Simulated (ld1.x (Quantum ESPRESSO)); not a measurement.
# W: generating and testing a TM potential

Do these settings give a usable potential? It is generated, then checked for transferability, scattering, ghosts and hardness.

Program: ld1.x (Quantum ESPRESSO) 7.5. Reference atom: PBEsol, scalar-relativistic, spherical and spin-unpolarised. All values are calculated.

### 1 Starting point

The settings as typed:

```json
{"element": "tungsten (W, Z = 74)", "type": "norm-conserving Troullier–Martins (Kleinman–Bylander form)", "frozen core": "[Xe]", "valence charge": "20", "reference configuration": "4f14 5d4 6s2 6p0", "partial waves": "6s (bound): rc 2.35 bohr; 5d (bound): rc 2.60 bohr; 4f (bound): rc 0.80 bohr; 6p (bound, empty): rc 3.05 bohr", "local potential": "the p channel", "core correction": "not asked for"}
```

### 2 Generation

W.in reads:

```
 &input
   title='W', zed=74., rel=1, dft='PBESOL', iswitch=3,
   config='[Xe] 4f14 5d4 6s2 6p0',
   nld=4, rlderiv=3.30, eminld=-4.0, emaxld=5.0, deld=0.02
 /
 &inputp
   pseudotype=2, tm=.true., lloc=1,
   nlcc=.false.,
   file_pseudopw='W.UPF', file_wfcaegen='ae.wfc', file_wfcncgen='nc.wfc', file_beta='beta', file_chi='chi'
 /
4
6S  1  0   2.00   0.00  2.35  2.35  0.0
5D  3  2   4.00   0.00  2.60  2.60  0.0
4F  4  3  14.00   0.00  0.80  0.80  0.0
6P  2  1   0.00   0.00  3.05  3.05  0.0
 &test
   configts(1)='4f14 5d4 6s2 6p0'
 /
```

The run is started by

```
$ ld1.x < W.in > W.out
```

The output, W.out (without the banner and most projector matrices):

```text
     Program LD1 v.7.5
     --------------------------- All-electron run ----------------------------

     W
     scalar relativistic calculation

     atomic number is 74.00
     dft =PBESOL   lsd =0 sic =0 latt =0  beta=0.20 tr2=1.0E-14
     Exchange-correlation= PBESOL
                           (   1   4  10   8   0   0   0)
     mesh =1273 r(mesh) =  99.08072 a.u. xmin = -7.00 dx = 0.01250
     1 Ry =  13.60569312 eV, c = 137.03599908

     n l     nl                  e(Ry)          e(Ha)          e(eV)
     1 0     1S 1( 2.00)     -5106.1401     -2553.0700    -69472.5750
     2 0     2S 1( 2.00)      -881.3270      -440.6635    -11991.0646
     2 1     2P 1( 6.00)      -770.7920      -385.3960    -10487.1593
     3 0     3S 1( 2.00)      -202.9587      -101.4793     -2761.3933
     3 1     3P 1( 6.00)      -170.2322       -85.1161     -2316.1277
     4 0     4S 1( 2.00)       -41.8458       -20.9229      -569.3409
     4 1     4P 1( 6.00)       -31.1112       -15.5556      -423.2890
     3 2     3D 1(10.00)      -132.5923       -66.2962     -1804.0105
     5 0     5S 1( 2.00)        -5.8143        -2.9071       -79.1074
     5 1     5P 1( 6.00)        -3.1767        -1.5883       -43.2212
     4 2     4D 1(10.00)       -17.5123        -8.7561      -238.2667
     4 3     4F 1(14.00)        -2.4430        -1.2215       -33.2382
     5 2     5D 1( 4.00)        -0.3316        -0.1658        -4.5117
     6 0     6S 1( 2.00)        -0.4223        -0.2112        -5.7458
     6 1     6P 1( 0.00)        -0.0979        -0.0489        -1.3315

     final scf error:  2.3E-15 reached in  33 iterations

     Etot =  -32275.537659 Ry,  -16137.768830 Ha, -439131.060773 eV

     Ekin =   35567.121355 Ry,   17783.560677 Ha,  483915.338422 eV
     Encl =  -79818.466412 Ry,  -39909.233206 Ha,-1085985.559547 eV
     Eh   =   12611.683664 Ry,    6305.841832 Ha,  171590.697692 eV
     Exc  =    -635.876266 Ry,    -317.938133 Ha,   -8651.537340 eV

     normalization and overlap integrals

     s(1S/1S) =  1.000000  <r> =   0.0183  <r2> =    0.0005  r(max) =   0.0115
     s(2S/2S) =  1.000000  <r> =   0.0776  <r2> =    0.0071  r(max) =   0.0653
     s(2P/2P) =  1.000000  <r> =   0.0694  <r2> =    0.0059  r(max) =   0.0541
     s(3S/3S) =  1.000000  <r> =   0.2011  <r2> =    0.0462  r(max) =   0.1842
     s(3P/3P) =  1.000000  <r> =   0.2014  <r2> =    0.0470  r(max) =   0.1842
     s(4S/4S) =  1.000000  <r> =   0.4496  <r2> =    0.2282  r(max) =   0.4204
     s(4P/4P) =  1.000000  <r> =   0.4781  <r2> =    0.2601  r(max) =   0.4419
     s(3D/3D) =  1.000000  <r> =   0.1824  <r2> =    0.0390  r(max) =   0.1490
     s(5S/5S) =  1.000000  <r> =   1.0667  <r2> =    1.2791  r(max) =   0.9593
     s(5P/5P) =  1.000000  <r> =   1.2493  <r2> =    1.7719  r(max) =   1.0870
     s(4D/4D) =  1.000000  <r> =   0.5115  <r2> =    0.3032  r(max) =   0.4531
     s(4F/4F) =  1.000000  <r> =   0.6078  <r2> =    0.4646  r(max) =   0.4310
     s(5D/5D) =  1.000000  <r> =   2.0716  <r2> =    5.2601  r(max) =   1.4858
     s(6S/6S) =  1.000000  <r> =   3.1621  <r2> =   11.4190  r(max) =   2.6404
     s(6P/6P) =  1.000000  <r> =   4.7859  <r2> =   27.0086  r(max) =   3.7004

     ------------------------ End of All-electron run ------------------------

     --------------------- Generating NC pseudopotential ---------------------

      Generating local pot.: lloc=1, matching radius rcloc =   3.0500

      Wfc   6S  rcut= 2.330  Using Troullier-Martins method

      Wfc   5D  rcut= 2.575  Using Troullier-Martins method

      Wfc   4F  rcut= 0.795  Using Troullier-Martins method

     ------------------- End of pseudopotential generation -------------------

     [... the all-electron block is printed once more ...]


     Computing logarithmic derivative in   3.28611
     Message from routine run_pseudo:
     Warning: convergence not achieved
     Computing logarithmic derivative in   3.28611
     Computing the partial wave expansion
     R is outside the sphere for l=    0 j= 0.00
       no projector for channel:   1
     R is outside the sphere for l=    2 j= 0.00
     R is outside the sphere for l=    3 j= 0.00

     ---------------------- Testing the pseudopotential ----------------------

     W
     scalar relativistic calculation

     atomic number is 74.00   valence charge is 20.00
     dft =PBESOL   lsd =0 sic =0 latt =0  beta=0.20 tr2=1.0E-14
     mesh =1273 r(mesh) =  99.08072 xmin = -7.00 dx = 0.01250

     n l     nl             e AE (Ry)        e PS (Ry)    De AE-PS (Ry)
     4 3     4F   1(14.00)       -2.44296       -2.44290       -0.00006
     3 2     5D   1( 4.00)       -0.33160       -0.33161        0.00000
     1 0     6S   1( 2.00)       -0.42231       -0.42231        0.00000
     2 1     6P   1( 0.00)       -0.09787       -0.09787        0.00000

     eps = 3.1E-10  iter =201

     Etot =  -32275.537659 Ry,  -16137.768830 Ha, -439131.060773 eV
     Etotps =  -412.025564 Ry,    -206.012782 Ha,   -5605.893386 eV

     Ekin =     875.296445 Ry,     437.648222 Ha,   11909.014818 eV
     Encl =    -721.589172 Ry,    -360.794586 Ha,   -9817.720834 eV
     Ehrt =     388.643876 Ry,     194.321938 Ha,    5287.769315 eV
     Ecxc =     -41.936955 Ry,     -20.968478 Ha,    -570.581345 eV
     Epseu=    -912.439758 Ry,    -456.219879 Ha,  -12414.375340 eV

     ---------------------- End of pseudopotential test ----------------------
```

Wall time 3 s (1 thread of Neoverse-V2, shared host). This counts the later configuration tests of the new file too.

All-electron and pseudo partial waves u(r) = r·R(r), from the program's wave files:

```csv
r (bohr),6p AE,6p PS
0.152,-0.0798,0.0014
0.305,0.0914,0.0055
0.458,0.0860,0.0123
0.610,-0.0451,0.0220
0.762,-0.1534,0.0346
0.915,-0.1995,0.0503
1.068,-0.1904,0.0691
1.220,-0.1450,0.0911
1.372,-0.0797,0.1164
1.525,-0.0058,0.1451
1.678,0.0689,0.1770
1.830,0.1393,0.2114
1.982,0.2038,0.2478
2.135,0.2616,0.2857
2.288,0.3119,0.3234
2.440,0.3548,0.3593
2.592,0.3909,0.3922
2.745,0.4209,0.4211
2.898,0.4449,0.4449
3.050,0.4635,0.4635
3.202,0.4774,0.4774
3.355,0.4871,0.4871
3.508,0.4930,0.4930
3.660,0.4955,0.4955
3.812,0.4952,0.4952
3.965,0.4923,0.4923
```

### 3 Testing the new file in other configurations

W.test.in reads:

```
 &input
   title='W', zed=74., rel=1, dft='PBESOL', iswitch=2,
   config='[Xe] 4f14 5d4 6s2 6p0'
 /
 &test
   file_pseudo='W.UPF', nconf=8,
   configts(1)='4f14 5d4 6s2 6p0',
   configts(2)='4f14 5d4 6s1 6p0',
   configts(3)='4f14 5d4 6s0 6p0',
   configts(4)='4f14 5d3 6s0 6p0',
   configts(5)='4f14 5d5 6s1 6p0',
   configts(6)='4f14 5d5 6s0 6p0',
   configts(7)='4f13 5d5 6s1 6p0',
   configts(8)='4f14 5d2 6s0 6p0'
 /
```

The run is started by

```
$ ld1.x < W.test.in > W.test.out
```

W.test.out, the pseudopotential blocks, each with the warnings that came before it:

```text
     Warning: convergence not achieved
     Warning: n=4, l=3 expected 0 nodes, found 1
     ---------------------- Testing the pseudopotential ----------------------

     W
     scalar relativistic calculation

     atomic number is 74.00   valence charge is 20.00
     dft =PBESOL   lsd =0 sic =0 latt =0  beta=0.20 tr2=1.0E-14
     mesh =1273 r(mesh) =  99.08072 xmin = -7.00 dx = 0.01250

     n l     nl             e AE (Ry)        e PS (Ry)    De AE-PS (Ry)
     4 3     4F   1(14.00)       -2.44296       -2.44290       -0.00006
     3 2     5D   1( 4.00)       -0.33160       -0.33161        0.00000
     1 0     6S   1( 2.00)       -0.42231       -0.42231        0.00000
     2 1     6P   1( 0.00)       -0.09787       -0.09787        0.00000

     eps = 8.4E-10  iter =201

     Etot =  -32275.537659 Ry,  -16137.768830 Ha, -439131.060774 eV
     Etotps =  -412.025565 Ry,    -206.012782 Ha,   -5605.893394 eV

     Ekin =     875.296444 Ry,     437.648222 Ha,   11909.014813 eV
     Encl =    -721.589172 Ry,    -360.794586 Ha,   -9817.720836 eV
     Ehrt =     388.643876 Ry,     194.321938 Ha,    5287.769317 eV
     Ecxc =     -41.936955 Ry,     -20.968478 Ha,    -570.581345 eV
     Epseu=    -912.439758 Ry,    -456.219879 Ha,  -12414.375343 eV

     ---------------------- End of pseudopotential test ----------------------

     Warning: convergence not achieved
     ---------------------- Testing the pseudopotential ----------------------

     W
     scalar relativistic calculation

     atomic number is 74.00   valence charge is 20.00
     dft =PBESOL   lsd =0 sic =0 latt =0  beta=0.20 tr2=1.0E-14
     mesh =1273 r(mesh) =  99.08072 xmin = -7.00 dx = 0.01250

     n l     nl             e AE (Ry)        e PS (Ry)    De AE-PS (Ry)
     4 3     4F   1(14.00)       -2.99442       -2.98387       -0.01055  !
     3 2     5D   1( 4.00)       -0.86540       -0.86634        0.00094
     1 0     6S   1( 1.00)       -0.89848       -0.89943        0.00095
     2 1     6P   1( 0.00)       -0.49824       -0.49918        0.00094

     eps = 2.8E-10  iter =201

     Etot =  -32274.881712 Ry,  -16137.440856 Ha, -439122.136149 eV
     Etotps =  -411.368948 Ry,    -205.684474 Ha,   -5596.959666 eV
     dEtot_ae =       0.655948 Ry
     dEtot_ps =       0.656617 Ry,   Delta E=      -0.000669 Ry

     Ekin =     875.543846 Ry,     437.771923 Ha,   11912.380888 eV
     Encl =    -710.648310 Ry,    -355.324155 Ha,   -9668.862822 eV
     Ehrt =     378.102950 Ry,     189.051475 Ha,    5144.352707 eV
     Ecxc =     -41.558278 Ry,     -20.779139 Ha,    -565.429172 eV
     Epseu=    -912.809157 Ry,    -456.404578 Ha,  -12419.401266 eV

     ---------------------- End of pseudopotential test ----------------------

     ---------------------- Testing the pseudopotential ----------------------

     W
     scalar relativistic calculation

     atomic number is 74.00   valence charge is 20.00
     dft =PBESOL   lsd =0 sic =0 latt =0  beta=0.20 tr2=1.0E-14
     mesh =1273 r(mesh) =  99.08072 xmin = -7.00 dx = 0.01250

     n l     nl             e AE (Ry)        e PS (Ry)    De AE-PS (Ry)
     4 3     4F   1(14.00)       -3.62544       -3.60983       -0.01562  !
     3 2     5D   1( 4.00)       -1.46302       -1.46663        0.00361
     1 0     6S   1( 0.00)       -1.41469       -1.41561        0.00091
     2 1     6P   1( 0.00)       -0.94600       -0.94710        0.00110

     eps = 4.2E-15  iter =  9

     Etot =  -32273.728137 Ry,  -16136.864069 Ha, -439106.440969 eV
     Etotps =  -410.213764 Ry,    -205.106882 Ha,   -5581.242587 eV
     dEtot_ae =       1.809522 Ry
     dEtot_ps =       1.811801 Ry,   Delta E=      -0.002279 Ry

     Ekin =     875.833360 Ry,     437.916680 Ha,   11916.319923 eV
     Encl =    -698.170386 Ry,    -349.085193 Ha,   -9499.092022 eV
     Ehrt =     366.556109 Ry,     183.278055 Ha,    4987.249933 eV
     Ecxc =     -41.156589 Ry,     -20.578295 Ha,    -559.963925 eV
     Epseu=    -913.276258 Ry,    -456.638129 Ha,  -12425.756496 eV

     ---------------------- End of pseudopotential test ----------------------

     ---------------------- Testing the pseudopotential ----------------------

     W
     scalar relativistic calculation

     atomic number is 74.00   valence charge is 20.00
     dft =PBESOL   lsd =0 sic =0 latt =0  beta=0.20 tr2=1.0E-14
     mesh =1273 r(mesh) =  99.08072 xmin = -7.00 dx = 0.01250

     n l     nl             e AE (Ry)        e PS (Ry)    De AE-PS (Ry)
     4 3     4F   1(14.00)       -4.57874       -4.62926        0.05052  !
     3 2     5D   1( 3.00)       -2.28777       -2.29957        0.01179  !
     1 0     6S   1( 0.00)       -2.07446       -2.08058        0.00612  !
     2 1     6P   1( 0.00)       -1.51670       -1.51823        0.00153

     eps = 7.5E-15  iter = 11

     Etot =  -32271.861003 Ry,  -16135.930502 Ha, -439081.037319 eV
     Etotps =  -408.337972 Ry,    -204.168986 Ha,   -5555.721141 eV
     dEtot_ae =       3.676656 Ry
     dEtot_ps =       3.687593 Ry,   Delta E=      -0.010936 Ry

     Ekin =     874.522459 Ry,     437.261229 Ha,   11898.484200 eV
     Encl =    -679.622152 Ry,    -339.811076 Ha,   -9246.730433 eV
     Ehrt =     349.140481 Ry,     174.570240 Ha,    4750.298241 eV
     Ecxc =     -40.425501 Ry,     -20.212750 Ha,    -550.016961 eV
     Epseu=    -911.953259 Ry,    -455.976630 Ha,  -12407.756188 eV

     ---------------------- End of pseudopotential test ----------------------

     Warning: convergence not achieved
     ---------------------- Testing the pseudopotential ----------------------

     W
     scalar relativistic calculation

     atomic number is 74.00   valence charge is 20.00
     dft =PBESOL   lsd =0 sic =0 latt =0  beta=0.20 tr2=1.0E-14
     mesh =1273 r(mesh) =  99.08072 xmin = -7.00 dx = 0.01250

     n l     nl             e AE (Ry)        e PS (Ry)    De AE-PS (Ry)
     4 3     4F   1(14.00)       -2.29806       -2.25212       -0.04594  !
     3 2     5D   1( 5.00)       -0.24561       -0.24144       -0.00417
     1 0     6S   1( 1.00)       -0.38043       -0.38141        0.00098
     2 1     6P   1( 0.00)       -0.08111       -0.08300        0.00189

     eps = 3.9E-10  iter =201

     Etot =  -32275.424251 Ry,  -16137.712126 Ha, -439129.517775 eV
     Etotps =  -411.909263 Ry,    -205.954631 Ha,   -5604.311021 eV
     dEtot_ae =       0.113408 Ry
     dEtot_ps =       0.116302 Ry,   Delta E=      -0.002894 Ry

     Ekin =     876.380506 Ry,     438.190253 Ha,   11923.764225 eV
     Encl =    -724.449272 Ry,    -362.224636 Ha,   -9856.634473 eV
     Ehrt =     391.834552 Ry,     195.917276 Ha,    5331.180676 eV
     Ecxc =     -42.093293 Ry,     -21.046646 Ha,    -572.708424 eV
     Epseu=    -913.581757 Ry,    -456.790878 Ha,  -12429.913024 eV

     ---------------------- End of pseudopotential test ----------------------

     ---------------------- Testing the pseudopotential ----------------------

     W
     scalar relativistic calculation

     atomic number is 74.00   valence charge is 20.00
     dft =PBESOL   lsd =0 sic =0 latt =0  beta=0.20 tr2=1.0E-14
     mesh =1273 r(mesh) =  99.08072 xmin = -7.00 dx = 0.01250

     n l     nl             e AE (Ry)        e PS (Ry)    De AE-PS (Ry)
     4 3     4F   1(14.00)       -2.81125       -2.74598       -0.06526  !
     3 2     5D   1( 5.00)       -0.74759       -0.74178       -0.00581  !
     1 0     6S   1( 0.00)       -0.83106       -0.83100       -0.00006
     2 1     6P   1( 0.00)       -0.45533       -0.45766        0.00233

     eps = 7.1E-16  iter = 18

     Etot =  -32274.822991 Ry,  -16137.411496 Ha, -439121.337220 eV
     Etotps =  -411.307134 Ry,    -205.653567 Ha,   -5596.118648 eV
     dEtot_ae =       0.714668 Ry
     dEtot_ps =       0.718431 Ry,   Delta E=      -0.003763 Ry

     Ekin =     876.765678 Ry,     438.382839 Ha,   11929.004757 eV
     Encl =    -714.261783 Ry,    -357.130892 Ha,   -9718.026634 eV
     Ehrt =     382.100059 Ry,     191.050030 Ha,    5198.736149 eV
     Ecxc =     -41.779023 Ry,     -20.889512 Ha,    -568.432566 eV
     Epseu=    -914.132065 Ry,    -457.066033 Ha,  -12437.400354 eV

     ---------------------- End of pseudopotential test ----------------------

     Warning: convergence not achieved
     ---------------------- Testing the pseudopotential ----------------------

     W
     scalar relativistic calculation

     atomic number is 74.00   valence charge is 20.00
     dft =PBESOL   lsd =0 sic =0 latt =0  beta=0.20 tr2=1.0E-14
     mesh =1273 r(mesh) =  99.08072 xmin = -7.00 dx = 0.01250

     n l     nl             e AE (Ry)        e PS (Ry)    De AE-PS (Ry)
     4 3     4F   1(13.00)       -3.66976       -4.08004        0.41029  !
     3 2     5D   1( 5.00)       -0.95944       -1.00034        0.04090  !
     1 0     6S   1( 1.00)       -0.92124       -0.91461       -0.00663  !
     2 1     6P   1( 0.00)       -0.50589       -0.49273       -0.01315  !

     eps = 1.4E-10  iter =201

     Etot =  -32272.460741 Ry,  -16136.230370 Ha, -439089.197161 eV
     Etotps =  -408.773710 Ry,    -204.386855 Ha,   -5561.649655 eV
     dEtot_ae =       3.076919 Ry
     dEtot_ps =       3.251855 Ry,   Delta E=      -0.174936 Ry

     Ekin =     835.303557 Ry,     417.651779 Ha,   11364.883867 eV
     Encl =    -696.355112 Ry,    -348.177556 Ha,   -9474.393955 eV
     Ehrt =     362.161105 Ry,     181.080553 Ha,    4927.452857 eV
     Ecxc =     -39.875797 Ry,     -19.937898 Ha,    -542.537855 eV
     Epseu=    -870.007464 Ry,    -435.003732 Ha,  -11837.054570 eV

     ---------------------- End of pseudopotential test ----------------------

     ---------------------- Testing the pseudopotential ----------------------

     W
     scalar relativistic calculation

     atomic number is 74.00   valence charge is 20.00
     dft =PBESOL   lsd =0 sic =0 latt =0  beta=0.20 tr2=1.0E-14
     mesh =1273 r(mesh) =  99.08072 xmin = -7.00 dx = 0.01250

     n l     nl             e AE (Ry)        e PS (Ry)    De AE-PS (Ry)
     4 3     4F   1(14.00)       -5.64199       -5.75908        0.11709  !
     3 2     5D   1( 2.00)       -3.19842       -3.20345        0.00503  !
     1 0     6S   1( 0.00)       -2.79641       -2.81147        0.01506  !
     2 1     6P   1( 0.00)       -2.15348       -2.15530        0.00182

     eps = 1.4E-15  iter =  9

     Etot =  -32269.124898 Ry,  -16134.562449 Ha, -439043.810706 eV
     Etotps =  -405.591045 Ry,    -202.795523 Ha,   -5518.347297 eV
     dEtot_ae =       6.412762 Ry
     dEtot_ps =       6.434519 Ry,   Delta E=      -0.021758 Ry

     Ekin =     872.903121 Ry,     436.451561 Ha,   11876.451992 eV
     Encl =    -659.394270 Ry,    -329.697135 Ha,   -8971.516079 eV
     Ehrt =     330.813739 Ry,     165.406870 Ha,    4500.950217 eV
     Ecxc =     -39.645211 Ry,     -19.822606 Ha,    -539.400579 eV
     Epseu=    -910.268425 Ry,    -455.134212 Ha,  -12384.832848 eV

     ---------------------- End of pseudopotential test ----------------------
```

Energies count from the reference configuration 4f14 5d4 6s2 6p0; the error is all-electron less pseudo. A star marks tests that logged a warning.

```tsv
valence configuration	charge	ΔE all-electron (eV)	error AE − PS (meV)
4f14 5d4 6s1 6p0 *	+1	8.925	-9.1
4f14 5d4 6s0 6p0	+2	24.620	-31
4f14 5d3 6s0 6p0	+3	50.023	-149
4f14 5d5 6s1 6p0 *	0	1.543	-39
4f14 5d5 6s0 6p0	+1	9.724	-51
4f13 5d5 6s1 6p0 *	+1	41.864	-2380
4f14 5d2 6s0 6p0	+4	87.250	-296
```

### 4 Logarithmic derivatives

Taken from the files of the generation run. The phase is arctan(r·u′/u) with u = r·R, unwrapped, with energies in Ry. A pole is an energy at which the radial function vanishes at the test radius. The pseudo phase is shifted by a multiple of π to meet the all-electron one at the reference energy. Levels narrower than the energy grid can be missing from the poles. The last column is the largest difference on the grid between −1 and +1 Ry.

| channel | radius (bohr) | reference (Ry) | poles AE | poles PS | window around the reference with phases within 0.05 rad (Ry) | largest difference near zero (rad) |
| --- | --- | --- | --- | --- | --- | --- |
| s | 3.29 | -0.42 | 0.57 | 0.51, 2.85 | below 1.1 | 0.026 |
| p | 3.29 | -0.10 | -3.16, 1.67 | 1.49 | -3.1 to 2.0 | 0.018 |
| d | 3.29 | -0.33 | -0.11, 3.68 | -0.10 | below 0.5 | 0.090 |
| f | 3.29 | -2.44 | -2.45, 2.52 | -2.45, 4.10 | below 0.2 | 0.250 |

Phases (rad) along the scan:

```csv
E (Ry),f AE,f PS,d AE,d PS
-4.00,1.429,1.430,1.417,1.418
-3.52,1.421,1.422,1.407,1.408
-3.04,1.411,1.413,1.394,1.395
-2.56,1.399,1.401,1.377,1.379
-2.08,-1.755,-1.752,1.353,1.356
-1.60,-1.774,-1.769,1.317,1.321
-1.12,-1.798,-1.791,1.246,1.254
-0.64,-1.834,-1.822,0.954,0.972
-0.16,-1.893,-1.867,-1.514,-1.507
0.32,-2.007,-1.941,-1.787,-1.757
0.80,-2.337,-2.086,-1.982,-1.892
1.28,-3.659,-2.474,-2.507,-2.110
1.76,-4.440,-3.561,-3.921,-2.749
2.24,-4.646,-4.272,-4.424,-3.922
2.72,-4.754,-4.502,-4.580,-4.361
3.20,-4.850,-4.607,-4.659,-4.519
3.68,-5.003,-4.671,-4.713,-4.599
4.16,-5.560,-4.718,-4.757,-4.650
4.64,-7.250,-4.758,-4.802,-4.686
```

### 5 Plane-wave convergence, by spherical Bessel functions

A separate test, outside the generator: the pseudo-atom's Hamiltonian at the reference potential is diagonalised in spherical Bessel functions j_l(qr) that vanish at 20 bohr, with q² up to the cutoff.

Even at 400 Ry an occupied level stays 89 mRy from its reference, so no cutoffs are read. The ghost test is not conclusive.

### 6 Outcome

| quantity | value |
| --- | --- |
| cutoffs | not determined |
| bound ghosts | not determined |
| largest test error (AE − PS) | -2380 meV, for 4f13 5d5 6s1 6p0 (one of 4 tests with a warning) |
| largest phase difference near zero energy, channels read | 0.250 rad |

The worst unpolarised test, 4f13 5d5 6s1 6p0, is off by 2380 meV on 41.9 eV; by total energies transferability rates as poor. Even at 400 Ry an occupied level stays 89 mRy from its reference, so no cutoffs are read. Ghosts could not be judged. Near zero energy the largest phase difference among the channels read is 0.25 rad, in the f channel. These are tests on the free atom; a crystal test is still owed.
